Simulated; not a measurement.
# CaReO3: what a guessed cell relaxes into

The task: take a trial cell of CaReO3 to zero force and stress.

Computed with an electronic-structure code (DFT PBE, scalar-relativistic, plane waves, PAW, unless a step's input says otherwise).

## 1. The system as given

The structure is tetragonal, space group P4/mmm (No. 123). The conventional cell has a = 3.846 Å, b = 3.846 Å, c = 5.539 Å, α = 90.00°, β = 90.00°, γ = 90.00°. Ca (site symmetry 4/mmm) has 2 Re at 2.77 Å and 8 O at 2.91 Å as nearest neighbours. Re (site symmetry 4/mmm) has 4 O at 2.72 Å and 2 Ca at 2.77 Å as nearest neighbours. Around O (site symmetry 4mm) lie 1 O at 1.72 Å. O (site symmetry 4/mmm) is surrounded by 2 O at 1.72 Å.

Coordinates:

```
Ca Re O
1.0
     3.84570    0.00000    0.00000
     0.00000    3.84570    0.00000
     0.00000    0.00000    5.53882
Ca Re O
1 1 3
Direct
  0.00000 0.00000 0.00000
  0.00000 0.00000 0.50000
  0.50000 0.50000 0.18903
  0.50000 0.50000 0.81097
  0.50000 0.50000 0.50000
```

A structure generator made this guess: random cell by space group and Wyckoff sites (P4/mmm, No. 123). Lengths come from tabulated atomic sizes and are only a guess.

## 2. A first look at the guess

Input file input.yaml:

```yaml
crystal:
  lattice:
    - [3.84570315, 0.0, 0.0]
    - [0.0, 3.84570315, 0.0]
    - [0.0, 0.0, 5.53881556]
  atoms:
    - { symbol: Ca, position: [0.0, 0.0, 0.0] }
    - { symbol: Re, position: [0.0, 0.0, 0.5], spin: 1.0 }
    - { symbol: O, position: [0.5, 0.5, 0.18903272] }
    - { symbol: O, position: [0.5, 0.5, 0.81096728] }
    - { symbol: O, position: [0.5, 0.5, 0.5] }
basis:
  ecutwfc: 420
kpoints:
  mp_grid: { grid: [4, 4, 4] }
hamiltonian:
  xc: pbe
scf:
  occupations: { method: gaussian, width: 0.1 }
  lower_state_search: "off"
output:
  forces: true
  stress: true
  eigenvalues: true
  populations: true
magnetization:
  spin_polarized: true
```

On the command line:

```
$ dft run input.yaml --threads 1 --pin off --max-ram 2560MiB --backend cpu --events-out ev --progress --plain --runs-dir out
```

The log of the run (excerpt; [...] marks lines left out):

```text
[...]
SCF converged after 17 iterations
Magnetization: 4.1344 μB (23.5672 up, 19.4328 down)
Absolute magnetization: 4.3899 μB (∫|ρ↑−ρ↓|, with the PAW one-centre terms)
Spin contamination: 0.1721 ħ² per cell (⟨S²⟩ above its minimum at these occupations)
Per-site moments (μB) at R_I (Å): [(-0.0012244058046894752, 1.14238070925), (3.0495449486289736, 1.12172064501563), (0.1070137674470922, 0.7104860437598867), (0.10701376744709223, 0.7104860437598863), (-0.094998506533168, 0.7104860437598863)]
Free energy (F): -14375.425100 eV
[...]
E sigma→0 (E₀):  -14375.414806 eV
Entropy (-TS):   -0.020587 eV (-4.117 meV/atom)
Fermi energy:    7.588096 eV
[...]
  atom   3  O      0.00000000     0.00000000    -2.25787325
  atom   4  O      0.00000000     0.00000000     2.25787325
  atom   5  O      0.00000000     0.00000000     0.00000000
[...]
--- Stress (GPa, compression-positive) ---
      -25.022357       0.000000       0.000000
        0.000000     -25.022357       0.000000
        0.000000       0.000000      30.560924
  P = ⅓ Tr σ = -6.4946 GPa (-64.946 kbar)
--- Band table (eV; the first three rows and the last of 36) ---
[... band rows left out ...]
[...]
--- Löwdin populations: 5 sites ---
  site symbol       q [e]    m [muB]
     0     Ca      8.3782     0.0081
     1     Re     14.4387     3.9879
     2      O      6.6794     0.1215
     3      O      6.6794     0.1215
     4      O      6.3890    -0.1101
  spilling = 0.010123 (of n_electrons = 43.000000)
```

Wall time 7.8 s (1 thread of Arm Neoverse V2, shared host); peak memory 0.36 GiB.

Per atom:

```
atom  moment in the atom's sphere (μB)  Löwdin electrons
 Ca1                              0.00              8.38
 Re2                              3.05             14.44
  O3                              0.11              6.68
  O4                              0.11              6.68
  O5                             -0.09              6.39
```

The Löwdin counts miss 0.43 of the 43 electrons, which the atomic orbitals do not span, so they are no charges.

The probe gives pressure -6.5 GPa, largest force 2.26 eV/Å, gap on this mesh none (metal). A guess like this is first relaxed loosely on the coarse mesh.

(Part 1 of 4 ends here.)
